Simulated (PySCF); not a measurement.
**CHBrF− (SMILES F[CH-]Br) at MP2/STO-3G**

Aim: the vertical singlet–triplet gap of CHBrF− at MP2/STO-3G, from 2 runs. Input form: a Python script.

The calculation is run with PySCF 2.14.0.

6 further runs of the same task are left out: 6 set aside as unsound or not needed.

## (1) The system as given

The species is CHBrF− (4 atoms), meant as a singlet with charge -1. SMILES: `F[CH-]Br`. The shape is that of a GFN2-xTB optimisation.

Bond lengths: F1–C2 1.430 Å, C2–Br3 2.064 Å, C2–H4 1.125 Å. Angles: F1–C2–Br3 104.4°, F1–C2–H4 101.8°, Br3–C2–H4 99.7°.

## (2) A single-point energy at MP2/STO-3G

File run.py:

```python
from pyscf import gto, scf, mp

system = gto.M(
    atom='''
F     -0.557866    -1.904031     1.629700
C      0.627635    -0.661461    -0.457465
Br    -2.035500     1.901272    -1.701887
H      1.965712     0.664201     0.529652
''',
    max_memory=1860,
    basis='sto-3g',
    verbose=4,
    spin=0,
    charge=-1,
    unit='bohr',
)

hf = scf.RHF(system)
hf.conv_tol = 1e-10
hf.kernel()
if not hf.converged:
    hf = hf.newton().run(hf.mo_coeff, hf.mo_occ)

pt = mp.MP2(hf, frozen=11).run()
energy = pt.e_tot
print('E(%s) = %.9f' % ('MP2', energy))
```

Launch:

```sh
OMP_NUM_THREADS=1 python run.py
```

Output:

```text
PySCF version 2.14.0

[INPUT] num. atoms = 4
[INPUT] num. electrons = 52
[INPUT] charge = -1
[INPUT] spin (= nelec alpha-beta = 2S) = 0
[INPUT] symmetry False subgroup None
[INPUT] Mole.unit = bohr
[INPUT] Symbol           X                Y                Z      unit          X                Y                Z       unit  Magmom
[INPUT]  1 F     -0.295209973947  -1.007569814085   0.862400100636 AA   -0.557866000000  -1.904031000000   1.629700000000 Bohr   0.0
[INPUT]  2 C      0.332130138776  -0.350030087112  -0.242080052794 AA    0.627635000000  -0.661461000000  -0.457465000000 Bohr   0.0
[INPUT]  3 Br    -1.077140212828   1.006109814160  -0.900599815961 AA   -2.035500000000   1.901272000000  -1.701887000000 Bohr   0.0
[INPUT]  4 H      1.040209993632   0.351480032670   0.280279768118 AA    1.965712000000   0.664201000000   0.529652000000 Bohr   0.0

nuclear repulsion = 146.197530873639
number of shells = 15
number of NR pGTOs = 87
number of NR cGTOs = 29
basis = sto-3g
ecp = {}

******** <class 'pyscf.scf.hf.RHF'> ********
method = RHF
initial guess = minao
damping factor = 0
level_shift factor = 0
DIIS = <class 'pyscf.scf.diis.CDIIS'>
diis_start_cycle = 1
diis_space = 8
diis_damp = 0
SCF conv_tol = 1e-10
SCF conv_tol_grad = None
SCF max_cycles = 50
direct_scf = True
direct_scf_tol = 1e-13
Set gradient conv threshold to 1e-05
Initial guess from minao.
init E= -2676.57019628891
  HOMO = -0.245426263722707  LUMO = 0.0449615518708401  gap/eV = 7.90185
cycle= 1 E= -2680.41360140224  delta_E= -3.84  |g|= 0.33  |ddm|= 2.46
  HOMO = 0.0524397121300882  LUMO = 0.617384379868798  gap/eV = 15.37293
cycle= 2 E= -2680.47393779696  delta_E= -0.0603  |g|= 0.103  |ddm|= 0.756
  HOMO = 0.0755795709741021  LUMO = 0.673368502651907  gap/eV = 16.26667
cycle= 3 E= -2680.47990069648  delta_E= -0.00596  |g|= 0.038  |ddm|= 0.203
  HOMO = 0.0662341593807347  LUMO = 0.669093876970007  gap/eV = 16.40465
cycle= 4 E= -2680.48170148714  delta_E= -0.0018  |g|= 0.0117  |ddm|= 0.174
  HOMO = 0.0668745808176345  LUMO = 0.669940106772731  gap/eV = 16.41025
cycle= 5 E= -2680.4819199392  delta_E= -0.000218  |g|= 0.00271  |ddm|= 0.0699
  HOMO = 0.0659686932557937  LUMO = 0.670132055287886  gap/eV = 16.44012
cycle= 6 E= -2680.48193117499  delta_E= -1.12e-05  |g|= 0.00073  |ddm|= 0.0147
  HOMO = 0.0660163963645186  LUMO = 0.669971431716051  gap/eV = 16.43445
cycle= 7 E= -2680.4819318986  delta_E= -7.24e-07  |g|= 8.78e-05  |ddm|= 0.00391
  HOMO = 0.0660045516297628  LUMO = 0.66997769630928  gap/eV = 16.43495
cycle= 8 E= -2680.4819319061  delta_E= -7.51e-09  |g|= 1.88e-05  |ddm|= 0.000322
  HOMO = 0.0660074562929822  LUMO = 0.669976371576601  gap/eV = 16.43483
cycle= 9 E= -2680.48193190642  delta_E= -3.22e-10  |g|= 5.31e-06  |ddm|= 5.91e-05
  HOMO = 0.0660063859242271  LUMO = 0.669976189379604  gap/eV = 16.43486
cycle= 10 E= -2680.48193190645  delta_E= -2.73e-11  |g|= 4.31e-07  |ddm|= 2.05e-05
  HOMO = 0.0660064723927459  LUMO = 0.66997628980147  gap/eV = 16.43486
Extra cycle  E= -2680.48193190646  delta_E= -5.46e-12  |g|= 1.83e-07  |ddm|= 8.49e-07
converged SCF energy = -2680.48193190646

******** <class 'pyscf.mp.mp2.RMP2'> ********
nocc = 15, nmo = 18
frozen orbitals 11
E(RMP2) = -2680.54086004271  E_corr = -0.0589281362524759
E(SCS-RMP2) = -2680.54774955116  E_corr = -0.0658176447051894
E_corr(same-spin) = -0.00564936784359413
E_corr(oppo-spin) = -0.0532787684088817
E(MP2) = -2680.540860043
```

It took 0.89 s on 1 thread of Arm Neoverse V1, shared host; peak memory 0.12 GiB.

## (3) The triplet

File job.py:

```python
from pyscf import gto, scf, mp

mol = gto.M(
    atom='F -0.295210 -1.007570 0.862400; C 0.332130 -0.350030 -0.242080; Br -1.077140 1.006110 -0.900600; H 1.040210 0.351480 0.280280',
    spin=2,
    verbose=4,
    charge=-1,
    basis='sto-3g',
    max_memory=1860,
)

myscf = scf.UHF(mol)
myscf.conv_tol = 1e-10
myscf.kernel()
if not myscf.converged:
    myscf = myscf.newton().run(myscf.mo_coeff, myscf.mo_occ)

pt = mp.MP2(myscf, frozen=11).run()
energy = pt.e_tot
print(f'total energy: {energy:.8f} hartree')
```

Launch:

```sh
OMP_NUM_THREADS=1 python job.py
```

Output:

```text
PySCF version 2.14.0

[INPUT] num. atoms = 4
[INPUT] num. electrons = 52
[INPUT] charge = -1
[INPUT] spin (= nelec alpha-beta = 2S) = 2
[INPUT] symmetry False subgroup None
[INPUT] Mole.unit = angstrom
[INPUT] Symbol           X                Y                Z      unit          X                Y                Z       unit  Magmom
[INPUT]  1 F     -0.295210000000  -1.007570000000   0.862400000000 AA   -0.557866049233  -1.904031351328   1.629699809825 Bohr   0.0
[INPUT]  2 C      0.332130000000  -0.350030000000  -0.242080000000 AA    0.627634737752  -0.661460835382  -0.457464900235 Bohr   0.0
[INPUT]  3 Br    -1.077140000000   1.006110000000  -0.900600000000 AA   -2.035499597814   1.901272351186  -1.701887347783 Bohr   0.0
[INPUT]  4 H      1.040210000000   0.351480000000   0.280280000000 AA    1.965712012034   0.664200938262   0.529652438193 Bohr   0.0

nuclear repulsion = 146.19752809996
number of shells = 15
number of NR pGTOs = 87
number of NR cGTOs = 29
basis = sto-3g
ecp = {}

[... 20 lines left out ...]
WARN: HOMO 0.0449615769591005 >= LUMO -0.245426226635506
[... 54 lines left out ...]
converged SCF energy = -2680.35541381607  <S^2> = 2.0137044  2S+1 = 3.0091224
[... 1 line left out ...]
******** <class 'pyscf.mp.ump2.UMP2'> ********
nocc = (np.int64(16), np.int64(14)), nmo = (18, 18)
frozen orbitals 11
E(UMP2) = -2680.39994582446  E_corr = -0.0445320083882011
E(SCS-UMP2) = -2680.40387958353  E_corr = -0.0484657674634065
E_corr(same-spin) = -0.0057376645412709
E_corr(oppo-spin) = -0.0387943438469302
total energy: -2680.39994582 hartree
```

Wall time 0.97 s (1 thread of Arm Neoverse V1, shared host); peak memory 0.12 GiB.

## (4) Outcome

Level: MP2/STO-3G, 11 core orbitals frozen.

| quantity | value |
| --- | --- |
| singlet: total energy | -2680.54086 Eh |
| singlet: HOMO energy (Hartree–Fock orbitals) | 1.80 eV |
| singlet: LUMO energy (Hartree–Fock orbitals) | 18.23 eV |
| singlet: HOMO–LUMO gap (to an unbound level, set by the basis) | 16.43 eV |
| singlet: correlation energy (11 core orbitals frozen) | -58.9 mEh |
| triplet: total energy | -2680.39995 Eh |
| triplet: HOMO energy (Hartree–Fock orbitals) (highest over α and β) | 5.97 eV |
| triplet: LUMO energy (Hartree–Fock orbitals) (lowest over α and β) | 14.84 eV |
| triplet: correlation energy (11 core orbitals frozen) | -44.5 mEh |
| triplet: ⟨S²⟩ of the reference determinant | 2.014 |
| vertical energy of the triplet above the singlet | 3.834 eV |

What this shows: At this shape the triplet lies 3.83 eV (88 kcal/mol) above the singlet. For an anion a state so high probably lies above electron detachment. In a minimal basis such a difference can be off by several eV, whatever the method. Mulliken charges (singlet) of the mean-field density run from -0.47 on Br3 to -0.10 on H4. The HOMO (singlet) lies at positive energy, 1.80 eV: the electron is unbound at this level or held by a compact basis; values depend on the basis. The HOMO (triplet) lies at positive energy, 5.97 eV: the electron is unbound at this level or held by a compact basis; values depend on the basis.
